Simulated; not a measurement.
# C6H5NO2: geometry at several levels, part 2 of 2

The task, for C6H5NO2: geometry at several levels.

Gaussian bases. The steps go on from the part before.

## 4. Relaxation, HF/6-31G*

File input.yaml:

```yaml
crystal:
  periodic: [false, false, false]
  atoms:
    - { symbol: O, position_ang: [2.15670405, -1.17539725, -0.4319567] }
    - { symbol: "N", position_ang: [1.6622897, -0.07153384, -0.20638308] }
    - { symbol: O, position_ang: [2.28842693, 0.98403341, -0.11936052] }
    - { symbol: C, position_ang: [0.18856869, -0.00813901, -0.02331967] }
    - { symbol: C, position_ang: [-0.55502148, -1.19177831, -0.11575618] }
    - { symbol: C, position_ang: [-1.94365134, -1.12391753, 0.05799922] }
    - { symbol: C, position_ang: [-2.5636591, 0.1102487, 0.31860059] }
    - { symbol: C, position_ang: [-1.79673503, 1.28480217, 0.40657403] }
    - { symbol: C, position_ang: [-0.40711643, 1.23315777, 0.2351641] }
    - { symbol: H, position_ang: [-0.03149265, -2.13496289, -0.32073377] }
    - { symbol: H, position_ang: [-2.54691441, -2.04153651, -0.00995507] }
    - { symbol: H, position_ang: [-3.65483335, 0.15728525, 0.45347655] }
    - { symbol: H, position_ang: [-2.28520206, 2.24926503, 0.6109764] }
    - { symbol: H, position_ang: [0.22842648, 2.12651301, 0.29596409] }
basis:
  gaussian: { orbitals: "6-31G*" }
hamiltonian:
  xc: hf
relax:
  f_tol: 0.004
  max_steps: 150
```

The run is started by

```sh
dft run input.yaml --threads 4 --pin off --max-ram 10240MiB --backend cpu --events-out ev --progress --plain --runs-dir out
```

What it wrote, shortened:

```text
Warning: RAYON_NUM_THREADS=4 ignored (pool sized by the plan → 4); use --threads N
[...]
Functional definition: HF
[...]
1595 factors; integrals over basis functions are off by at most 4.4e-4 eV
[...]
mean field -11814.23939476 eV, -434.1652897785 hartree, gradient 2.1e-5 eV, S^2 0.000000; 0 other end points of the search recorded, 0 dependent functions left out
[...]
reference -11814.23939476 eV, -434.1652897785 hartree; 32, 32 occupied and 113, 113 virtual orbitals, 1595 factors
relax step   1: F+E_penalty+E_count = -11814.23939476 eV  Δ(F+E_penalty+E_count) = +0.000e0 eV  max|allowed force component| = 3.064e0 eV/Å  Δτ_max = 0.0000 Å  (41 SCF iters, accepted)
[...]
relax step   5: F+E_penalty+E_count = -11814.50979271 eV  Δ(F+E_penalty+E_count) = -4.077e-6 eV  max|allowed force component| = 6.350e-3 eV/Å  Δτ_max = 0.0006 Å  (27 SCF iters, accepted)
[...]
Atom 4 at    -0.552956    -1.176351    -0.113516 Å, force    -0.000205    -0.000101     0.000011 eV/Å
Atom 5 at    -1.923955    -1.109472     0.057918 Å, force    -0.000009     0.000248    -0.000033 eV/Å
Atom 6 at    -2.534031     0.108998     0.314754 Å, force     0.000145     0.000004    -0.000094 eV/Å
Atom 7 at    -1.778900     1.268731     0.402080 Å, force    -0.000037    -0.000226    -0.000100 eV/Å
Atom 8 at    -0.406941     1.217595     0.232925 Å, force    -0.000190     0.000118     0.000045 eV/Å
Atom 9 at    -0.059145    -2.105504    -0.312754 Å, force     0.000025    -0.000092     0.000037 eV/Å
Atom 10 at    -2.512403    -2.005676    -0.009003 Å, force     0.000007    -0.000044     0.000014 eV/Å
Atom 11 at    -3.599831     0.154859     0.447058 Å, force     0.000016    -0.000013     0.000085 eV/Å
Atom 12 at    -2.255228     2.210751     0.601178 Å, force     0.000012     0.000038     0.000026 eV/Å
Atom 13 at     0.197334     2.099509     0.295778 Å, force     0.000035     0.000074     0.000062 eV/Å
Dipole moment:    -1.047446     0.045068     0.130043 e Å
```

It took 14 s on 4 threads of Arm Neoverse V2, shared host; peak memory 0.41 GiB.

Step by step:

| step | energy from step 1 (eV) | largest force component (eV/Å) |
| --- | --- | --- |
| 1 | 0.0000 | 3.0641 |
| 2 | -0.2616 | 0.5148 |
| 3 | -0.2701 | 0.0982 |
| 4 | -0.2704 | 0.0079 |
| 5 | -0.2704 | 0.0063 |
| 6 | -0.2704 | 0.0009 |

Step 1 is the start.

Before: Bond lengths: O1–N2 1.230 Å, N2–O3 1.230 Å, N2–C4 1.486 Å, C4–C5 1.401 Å, C5–C6 1.401 Å, C6–C7 1.406 Å, C7–C8 1.406 Å, C4–C9 1.401 Å, C8–C9 1.401 Å, C5–H10 1.098 Å, C6–H11 1.100 Å, C7–H12 1.100 Å, C8–H13 1.100 Å, C9–H14 1.098 Å. Angles (14 of 21 angles, heavy atoms first): O1–N2–O3 125.3°, O1–N2–C4 117.3°, O3–N2–C4 117.3°, N2–C4–C5 118.8°, N2–C4–C9 118.8°, C5–C4–C9 122.4°, C4–C5–C6 118.5°, C5–C6–C7 120.2°, C6–C7–C8 120.3°, C7–C8–C9 120.2°, C4–C9–C8 118.5°, C4–C5–H10 119.0°, C6–C5–H10 122.5°, C5–C6–H11 119.7°.

After: Bond lengths: O1–N2 1.194 Å, N2–O3 1.194 Å, N2–C4 1.459 Å, C4–C5 1.383 Å, C5–C6 1.383 Å, C6–C7 1.387 Å, C7–C8 1.387 Å, C4–C9 1.383 Å, C8–C9 1.383 Å, C5–H10 1.071 Å, C6–H11 1.074 Å, C7–H12 1.075 Å, C8–H13 1.074 Å, C9–H14 1.071 Å. Angles (14 of 21 angles, heavy atoms first): O1–N2–O3 124.6°, O1–N2–C4 117.7°, O3–N2–C4 117.7°, N2–C4–C5 118.8°, N2–C4–C9 118.8°, C5–C4–C9 122.3°, C4–C5–C6 118.5°, C5–C6–C7 120.1°, C6–C7–C8 120.5°, C7–C8–C9 120.1°, C4–C9–C8 118.5°, C4–C5–H10 120.0°, C6–C5–H10 121.5°, C5–C6–H11 119.7°.

## 5. Relaxation, LDA/def2-SVP

Edit input.yaml of step 4 so:

```diff
@@ -18,5 +18,5 @@
 basis:
-  gaussian: { orbitals: "6-31G*" }
+  gaussian: { orbitals: def2-SVP }
 hamiltonian:
-  xc: hf
+  xc: lda
 relax:
```

The run is started by

```sh
dft run input.yaml --threads 4 --pin off --max-ram 10240MiB --backend cpu --events-out ev --progress --plain --runs-dir out
```

What it wrote, shortened:

```text
Warning: RAYON_NUM_THREADS=4 ignored (pool sized by the plan → 4); use --threads N
[...]
Functional definition: SPW92
[...]
1696 factors; their error is unknown
[...]
mean field -11778.06865969 eV, -432.8360397820 hartree, gradient 1.4e-5 eV, S^2 0.000000; 0 other end points of the search recorded, 0 dependent functions left out
[...]
reference -11778.06868721 eV, -432.8360407934 hartree; 32, 32 occupied and 119, 119 virtual orbitals, 1696 factors
relax step   1: F+E_penalty+E_count = -11778.06865969 eV  Δ(F+E_penalty+E_count) = +0.000e0 eV  max|allowed force component| = 8.851e-1 eV/Å  Δτ_max = 0.0000 Å  (34 SCF iters, accepted)
[...]
relax step   4: F+E_penalty+E_count = -11778.11012035 eV  Δ(F+E_penalty+E_count) = -2.141e-4 eV  max|allowed force component| = 7.780e-3 eV/Å  Δτ_max = 0.0033 Å  (36 SCF iters, accepted)
[...]
Atom 4 at    -0.553101    -1.184304    -0.114691 Å, force    -0.000159     0.001124     0.000088 eV/Å
Atom 5 at    -1.931820    -1.117529     0.057600 Å, force     0.000054    -0.000752    -0.000042 eV/Å
Atom 6 at    -2.545660     0.109501     0.316182 Å, force     0.000886    -0.000032    -0.000153 eV/Å
Atom 7 at    -1.785743     1.277425     0.404191 Å, force     0.000142     0.000723     0.000159 eV/Å
Atom 8 at    -0.406118     1.225515     0.234049 Å, force    -0.000279    -0.001075    -0.000217 eV/Å
Atom 9 at    -0.011460    -2.122072    -0.320815 Å, force     0.000106    -0.000194    -0.000122 eV/Å
Atom 10 at    -2.538380    -2.036400    -0.010652 Å, force    -0.000154     0.000050     0.000112 eV/Å
Atom 11 at    -3.639694     0.156569     0.452037 Å, force    -0.000425     0.000032    -0.000039 eV/Å
Atom 12 at    -2.277330     2.243553     0.608732 Å, force    -0.000161    -0.000062     0.000094 eV/Å
Atom 13 at     0.246782     2.111882     0.291907 Å, force     0.000133     0.000201    -0.000063 eV/Å
Dipole moment:    -0.856847     0.036865     0.106404 e Å
```

It took 8.5 s on 4 threads of Arm Neoverse V2, shared host; peak memory 0.21 GiB.

Relaxation path:

| step | E - E(step 1) (eV) | largest force component (eV/Å) |
| --- | --- | --- |
| 1 | 0.0000 | 0.8851 |
| 2 | -0.0382 | 0.2097 |
| 3 | -0.0412 | 0.0714 |
| 4 | -0.0415 | 0.0078 |
| 5 | -0.0415 | 0.0011 |

Step 1 is the start.

Before: Bond lengths: O1–N2 1.230 Å, N2–O3 1.230 Å, N2–C4 1.486 Å, C4–C5 1.401 Å, C5–C6 1.401 Å, C6–C7 1.406 Å, C7–C8 1.406 Å, C4–C9 1.401 Å, C8–C9 1.401 Å, C5–H10 1.098 Å, C6–H11 1.100 Å, C7–H12 1.100 Å, C8–H13 1.100 Å, C9–H14 1.098 Å. Angles (14 of 21 angles, heavy atoms first): O1–N2–O3 125.3°, O1–N2–C4 117.3°, O3–N2–C4 117.3°, N2–C4–C5 118.8°, N2–C4–C9 118.8°, C5–C4–C9 122.4°, C4–C5–C6 118.5°, C5–C6–C7 120.2°, C6–C7–C8 120.3°, C7–C8–C9 120.2°, C4–C9–C8 118.5°, C4–C5–H10 119.0°, C6–C5–H10 122.5°, C5–C6–H11 119.7°.

After: Bond lengths: O1–N2 1.218 Å, N2–O3 1.218 Å, N2–C4 1.464 Å, C4–C5 1.390 Å, C5–C6 1.391 Å, C6–C7 1.396 Å, C7–C8 1.396 Å, C4–C9 1.390 Å, C8–C9 1.391 Å, C5–H10 1.102 Å, C6–H11 1.103 Å, C7–H12 1.103 Å, C8–H13 1.103 Å, C9–H14 1.102 Å. Angles (14 of 21 angles, heavy atoms first): O1–N2–O3 125.5°, O1–N2–C4 117.2°, O3–N2–C4 117.2°, N2–C4–C5 118.6°, N2–C4–C9 118.6°, C5–C4–C9 122.7°, C4–C5–C6 118.3°, C5–C6–C7 120.1°, C6–C7–C8 120.5°, C7–C8–C9 120.1°, C4–C9–C8 118.3°, C4–C5–H10 118.2°, C6–C5–H10 123.4°, C5–C6–H11 119.8°.

## 6. Relaxation, PBE-D4/def2-SVP

Edit input.yaml of step 5 so:

```diff
@@ -20,3 +20,4 @@
 hamiltonian:
-  xc: lda
+  xc: pbe
+  dispersion: d4
 relax:
```

The run is started by

```sh
dft run input.yaml --threads 4 --pin off --max-ram 10240MiB --backend cpu --events-out ev --progress --plain --runs-dir out
```

What it wrote, shortened:

```text
Warning: RAYON_NUM_THREADS=4 ignored (pool sized by the plan → 4); use --threads N
[...]
[... 1 set-up line as earlier in the session ...]
[...]
1696 factors; their error is unknown
[...]
mean field -11862.75578639 eV, -435.9482342852 hartree, gradient 3.2e-5 eV, S^2 0.000000; 0 other end points of the search recorded, 0 dependent functions left out
[...]
reference -11862.75581597 eV, -435.9482353724 hartree; 32, 32 occupied and 119, 119 virtual orbitals, 1696 factors
relax step   1: F+E_penalty+E_count = -11863.14985983 eV  Δ(F+E_penalty+E_count) = +0.000e0 eV  max|allowed force component| = 1.014e-2 eV/Å  Δτ_max = 0.0000 Å  (33 SCF iters, accepted)
[...]
relax step   2: F+E_penalty+E_count = -11863.14986504 eV  Δ(F+E_penalty+E_count) = -5.203e-6 eV  max|allowed force component| = 1.081e-2 eV/Å  Δτ_max = 0.0008 Å  (37 SCF iters, accepted)
[...]
Atom 4 at    -0.555164    -1.191919    -0.115565 Å, force     0.001153     0.001308    -0.000080 eV/Å
Atom 5 at    -1.943825    -1.124073     0.058007 Å, force    -0.000379    -0.000579     0.000251 eV/Å
Atom 6 at    -2.563542     0.110275     0.318371 Å, force     0.000275     0.000005    -0.000127 eV/Å
Atom 7 at    -1.796890     1.284969     0.406631 Å, force    -0.000315     0.000521     0.000420 eV/Å
Atom 8 at    -0.407244     1.233255     0.235398 Å, force     0.001001    -0.001364    -0.000465 eV/Å
Atom 9 at    -0.030637    -2.134597    -0.320404 Å, force    -0.000187     0.000295    -0.000041 eV/Å
Atom 10 at    -2.547275    -2.041498    -0.010372 Å, force     0.000371    -0.000247    -0.000065 eV/Å
Atom 11 at    -3.654647     0.157221     0.453841 Å, force    -0.000343     0.000029    -0.000077 eV/Å
Atom 12 at    -2.285560     2.249387     0.610581 Å, force     0.000405     0.000211     0.000004 eV/Å
Atom 13 at     0.229231     2.125968     0.296175 Å, force    -0.000225    -0.000247    -0.000128 eV/Å
Dipole moment:    -0.859704     0.036982     0.106791 e Å
```

Run time: 9.2 s. Hardware: 4 threads of Arm Neoverse V2, shared host; peak memory 0.22 GiB.

The steps of the relaxation:

| step | E - E(step 1) (eV) | largest force component (eV/Å) |
| --- | --- | --- |
| 1 | 0.0000 | 0.0101 |
| 2 | 0.0000 | 0.0108 |
| 3 | 0.0000 | 0.0015 |

Step 1 is the start.

Before: Bond lengths: O1–N2 1.230 Å, N2–O3 1.230 Å, N2–C4 1.486 Å, C4–C5 1.401 Å, C5–C6 1.401 Å, C6–C7 1.406 Å, C7–C8 1.406 Å, C4–C9 1.401 Å, C8–C9 1.401 Å, C5–H10 1.098 Å, C6–H11 1.100 Å, C7–H12 1.100 Å, C8–H13 1.100 Å, C9–H14 1.098 Å. Angles (14 of 21 angles, heavy atoms first): O1–N2–O3 125.3°, O1–N2–C4 117.3°, O3–N2–C4 117.3°, N2–C4–C5 118.8°, N2–C4–C9 118.8°, C5–C4–C9 122.4°, C4–C5–C6 118.5°, C5–C6–C7 120.2°, C6–C7–C8 120.3°, C7–C8–C9 120.2°, C4–C9–C8 118.5°, C4–C5–H10 119.0°, C6–C5–H10 122.5°, C5–C6–H11 119.7°.

After: Bond lengths: O1–N2 1.230 Å, N2–O3 1.230 Å, N2–C4 1.487 Å, C4–C5 1.401 Å, C5–C6 1.401 Å, C6–C7 1.406 Å, C7–C8 1.406 Å, C4–C9 1.401 Å, C8–C9 1.401 Å, C5–H10 1.098 Å, C6–H11 1.100 Å, C7–H12 1.100 Å, C8–H13 1.100 Å, C9–H14 1.098 Å. Angles (14 of 21 angles, heavy atoms first): O1–N2–O3 125.3°, O1–N2–C4 117.4°, O3–N2–C4 117.4°, N2–C4–C5 118.8°, N2–C4–C9 118.8°, C5–C4–C9 122.4°, C4–C5–C6 118.5°, C5–C6–C7 120.2°, C6–C7–C8 120.3°, C7–C8–C9 120.2°, C4–C9–C8 118.5°, C4–C5–H10 119.0°, C6–C5–H10 122.6°, C5–C6–H11 119.7°.

## 7. The levels compared

```
          level  O1–N2 (Å)  N2–O3 (Å)  N2–C4 (Å)  rotational constants (MHz)  dipole (D)  CPU time
      HF/STO-3G     1.2784     1.2784     1.5072      3900.3, 1258.2, 951.33        4.00      14 s
      HF/6-31G*     1.1938     1.1938     1.4588        4073.7, 1312, 992.41        5.07      51 s
   LDA/def2-SVP     1.2182     1.2182     1.4638      3973.1, 1301.7, 980.44        4.15      31 s
PBE-D4/def2-SVP     1.2304     1.2304     1.4865      3920.2, 1271.4, 960.03        4.16      35 s
```

Constants are for the commonest isotopes at the equilibrium geometry; times are CPU times of the relaxations.

## 8. Outcome

What follows sums up all 2 parts.

| quantity | value |
| --- | --- |
| O1–N2 at PBE-D4/def2-SVP | 1.230 Å |
| N2–O3 at PBE-D4/def2-SVP | 1.230 Å |
| N2–C4 at PBE-D4/def2-SVP | 1.487 Å |

**Reading.** The O–N distance spreads over 0.085 Å, from HF/6-31G* (shortest) to HF/STO-3G.
